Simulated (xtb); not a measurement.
# [CH8NOSi2]− (SMILES C[SiH](O)[N-][SiH3]): GFN0-xTB

What is the vertical singlet–triplet gap of [CH8NOSi2]− at GFN0-xTB? 

The calculation is run with xtb 6.7.1.

4 further runs of the same task are left out: 4 set aside as unsound or not needed.

### 1 Starting point

[CH8NOSi2]− has 13 atoms, charge -1, and is taken as a singlet. SMILES: `C[SiH](O)[N-][SiH3]`. The shape is that of a GFN2-xTB optimisation. This is one conformer, not always the lowest.

Bond lengths: C1–Si2 1.911 Å, Si2–O3 1.684 Å, Si2–N4 1.667 Å, N4–Si5 1.664 Å, C1–H6 1.087 Å, C1–H7 1.088 Å, C1–H8 1.087 Å, Si2–H9 1.492 Å, O3–H10 0.952 Å, Si5–H11 1.500 Å, Si5–H12 1.492 Å, Si5–H13 1.506 Å. Some angles: C1–Si2–O3 102.0°, C1–Si2–N4 120.9°, O3–Si2–N4 114.0°, Si2–N4–Si5 141.0°, C1–Si2–H9 105.5°, O3–Si2–H9 103.1°, N4–Si2–H9 109.5°, Si2–C1–H6 110.9°, Si2–C1–H7 112.8°, Si2–C1–H8 109.9°.

### 2 Energy and forces at GFN0-xTB

The input, mol.xyz:

```xyz
13

C     -1.394190     1.386370     0.336200
Si    -0.059600     0.213420     1.038780
O      1.186630     1.282480     1.411360
N      0.432340    -1.132110     0.185870
Si     0.741210    -1.636590    -1.369220
H     -1.119150     1.736390    -0.655580
H     -1.558840     2.260110     0.963360
H     -2.340180     0.858180     0.244110
H     -0.560220    -0.203050     2.381000
H      2.035150     0.869210     1.286850
H     -0.358730    -1.555380    -2.385420
H      1.109260    -3.081600    -1.328580
H      1.886330    -0.997440    -2.108730
```

Command:

```sh
$ xtb mol.xyz --gfn 0 --grad --json --chrg -1 | tee mol.out
```

Output, shortened:

```text
* xtb version 6.7.1
[...]
          :  # basis functions                  48          :
[...]
          :  # electrons                        32          :
[...]
 Zeroth order Hamiltonian       ...        0 min,  0.000 sec ( 11.528%)
[...]
         ::                     SUMMARY                     ::
         :::::::::::::::::::::::::::::::::::::::::::::::::::::
         :: total energy             -17.931967594600 Eh    ::
         :: gradient norm              0.077644934272 Eh/a0 ::
         :: HOMO-LUMO gap              5.498946277607 eV    ::
         ::.................................................::
         :: H0 energy                -16.725717801818 Eh    ::
         :: repulsion energy           0.181997846797 Eh    ::
         :: electrostat energy        -1.383933541463 Eh    ::
         :: -> Gsolv                   0.000000000000 Eh    ::
         ::    -> Gsasa                0.000000000000 Eh    ::
         ::    -> Gshift               0.000000000000 Eh    ::
         :: dispersion energy         -0.004314098117 Eh    ::
         :: short-range corr.         -0.000000000000 Eh    ::
         :: add. restraining           0.000000000000 Eh    ::
         :: total charge              -1.000000000000 e     ::
         :::::::::::::::::::::::::::::::::::::::::::::::::::::
[...]
        16        2.0000           -0.4295479             -11.6886 (HOMO)
        17                         -0.2274654              -6.1896 (LUMO)
[...]
     #   Z          covCN         q      C6AA      α(0)
     1   6 C        3.647    -0.627    40.858     9.284
     2  14 Si       3.460     0.870   129.495    21.366
     3   8 O        1.574    -0.817    30.841     7.508
     4   7 N        1.643    -1.107    61.051    11.561
     5  14 Si       3.619     0.698   131.341    21.227
     6   1 H        0.925     0.124     1.578     1.965
     7   1 H        0.925     0.112     1.683     2.028
     8   1 H        0.925     0.097     1.812     2.105
     9   1 H        0.909    -0.132     6.858     4.097
    10   1 H        0.816     0.312     0.684     1.298
    11   1 H        0.906    -0.184     9.682     4.868
    12   1 H        0.909    -0.166     8.560     4.577
    13   1 H        0.904    -0.180     9.396     4.796
[...]
     #   Z sym  total        # sym  WBO       # sym  WBO       # sym  WBO
 ---------------------------------------------------------------------------
     1   6 C    3.888 --     7 H    0.963     8 H    0.962     6 H    0.959
                             2 Si   0.952
     2  14 Si   4.215 --     4 N    1.151     3 O    1.087     1 C    0.952
                             9 H    0.880
     3   8 O    2.123 --     2 Si   1.087    10 H    0.974
     4   7 N    2.510 --     5 Si   1.285     2 Si   1.151
     5  14 Si   4.025 --     4 N    1.285    11 H    0.889    12 H    0.888
                            13 H    0.888
     6   1 H    0.985 --     1 C    0.959
     7   1 H    0.983 --     1 C    0.963
     8   1 H    0.984 --     1 C    0.962
     9   1 H    0.922 --     2 Si   0.880
    10   1 H    0.985 --     3 O    0.974
[...]
          | TOTAL ENERGY              -17.931967594600 Eh   |
          | GRADIENT NORM               0.077644934272 Eh/α |
          | HOMO-LUMO GAP               5.498946277607 eV   |
           -------------------------------------------------
[...]
```

Standard error:

```text
normal termination of xtb
```

It took 0.033 s on 1 thread of Intel Xeon 6975P-C (Granite Rapids), shared host.

### 3 The triplet, same level

Changes to mol.xyz since step 2:

```diff
@@ -1,3 +1,3 @@
 13
-
+start
 C     -1.394190     1.386370     0.336200
```

Command:

```sh
$ xtb --grad --gfn 0 --chrg -1 --uhf 2 --parallel 1 -- mol.xyz > mol.out
```

Output, shortened:

```text
* xtb version 6.7.1
[...]
          :  # basis functions                  48          :
[...]
          :  # electrons                        32          :
[...]
 Zeroth order Hamiltonian       ...        0 min,  0.000 sec ( 10.375%)
[...]
         ::                     SUMMARY                     ::
         :::::::::::::::::::::::::::::::::::::::::::::::::::::
         :: total energy             -17.731043834426 Eh    ::
         :: gradient norm              0.068594720026 Eh/a0 ::
         :: HOMO-LUMO gap              0.009298098608 eV    ::
         ::.................................................::
         :: H0 energy                -16.524794041643 Eh    ::
         :: repulsion energy           0.181997846797 Eh    ::
         :: electrostat energy        -1.383933541463 Eh    ::
         :: -> Gsolv                   0.000000000000 Eh    ::
         ::    -> Gsasa                0.000000000000 Eh    ::
         ::    -> Gshift               0.000000000000 Eh    ::
         :: dispersion energy         -0.004314098117 Eh    ::
         :: short-range corr.         -0.000000000000 Eh    ::
         :: add. restraining           0.000000000000 Eh    ::
         :: total charge              -1.000000000000 e     ::
         :::::::::::::::::::::::::::::::::::::::::::::::::::::
[...]
        17        0.5448           -0.2274654              -6.1896 (HOMO)
        18        0.4552           -0.2271237              -6.1803 (LUMO)
[...]
          | TOTAL ENERGY              -17.731043834426 Eh   |
          | GRADIENT NORM               0.068594720026 Eh/α |
          | HOMO-LUMO GAP               0.009298098608 eV   |
           -------------------------------------------------
[...]
```

Standard error:

```text
normal termination of xtb
```

Wall time 0.033 s (1 thread of Intel Xeon 6975P-C (Granite Rapids), shared host).

### 4 Summary of results

At GFN0-xTB:

```
                                        quantity          value
                           singlet: total energy   -17.93197 Eh
                            singlet: HOMO energy      -11.69 eV
                            singlet: LUMO energy       -6.19 eV
                          singlet: HOMO–LUMO gap        5.50 eV
                      singlet: dispersion energy  -11.33 kJ/mol
               singlet: largest force on an atom     2.918 eV/Å
         singlet: mean polarisability (D4 model)     96.7 bohr³
                           triplet: total energy   -17.73104 Eh
            triplet: HOMO energy (partly filled)       -6.19 eV
                            triplet: LUMO energy       -6.18 eV
                      triplet: dispersion energy  -11.33 kJ/mol
               triplet: largest force on an atom     1.965 eV/Å
         triplet: mean polarisability (D4 model)     96.7 bohr³
vertical energy of the triplet above the singlet       5.467 eV
```

What this shows: The method runs without spin polarisation, so open shells lack the exchange term that lowers high spin: such gaps come out too high and can have the wrong sign. The largest force (singlet) is 2.92 eV/Å: the shape isn't a stationary point for this species at this level. At this shape the triplet lies 5.47 eV (528 kJ/mol) above the singlet. For an anion a state so high probably lies above electron detachment.
